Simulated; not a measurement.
Runs of the program on BIr. The structure is cubic, space group Pm-3m (No. 221). The conventional cell has a = 2.736 Å, b = 2.736 Å, c = 2.736 Å, α = 90.00°, β = 90.00°, γ = 90.00°. B (site symmetry m-3m) is surrounded by 8 Ir at 2.37 Å. Ir (site symmetry m-3m) is surrounded by 8 B at 2.37 Å. The cell was built by a generator and needn't be a form met in nature.

```csv
task,level,potentials or basis,k mesh,cutoff (eV),smearing,phonons,basis error allowed,mesh quality,gap on the mesh (eV),pressure (GPa)
phonons,PBEsol,all-electron PAW datasets made for the crystal,10 × 10 × 10,310,fermi-dirac 0.05 eV,method dfpt,-,not flagged,none,-
phonons,PBE,"all-electron LAPW, scalar-relativistic",10 × 10 × 10,277,fermi-dirac 0.05 eV,-,0.002 eV/atom,not flagged,none,-
elastic constants,PBE,"all-electron LAPW, scalar-relativistic",8 × 8 × 8,277,fermi-dirac 0.05 eV,-,0.002 eV/atom,coarse,none,(a)
single point,PBE,"all-electron LAPW, scalar-relativistic",6 × 6 × 6,257,fermi-dirac 0.04 eV,-,0.002 eV/atom,coarse,none,-0.5
```

Alike in all rows: no spin polarisation; cell as given.

**Question.** Estimate the missing entries.

**Answer.** (a) -0.4.

Caveats: some runs use coarse meshes; a metal's response needs a denser mesh (some runs); some modes are imaginary (some runs); the k mesh is thin for a metal, which can move the energy by tens of meV per atom (some runs); the program warned that the printed levels may be off, so bands, gaps and densities of states are rough (some runs); elastic constants of metals need much finer meshes, so these are rough (some runs).

A k mesh can miss the band edges, and the runs leave out spin-orbit coupling on Ir.

A gap of «none» marks a metal or a gap under the smearing width.

The runs don't all hold the same shells in valence.

Wall times: PBE single point (2 atoms), 3.7 s; PBE elastic-constant run (2 atoms), 63 s; PBE phonon run, 64 s; PBEsol phonon run, 71 s. They ran on one thread of Arm Neoverse V2. Launch command: `dft run input.yaml --threads 1 --pin off --max-ram 3072MiB --backend cpu --events-out ev --progress --plain --runs-dir out`. This isn't a like-for-like benchmark. The hosts were shared, so the times are rough. The program was a development build.
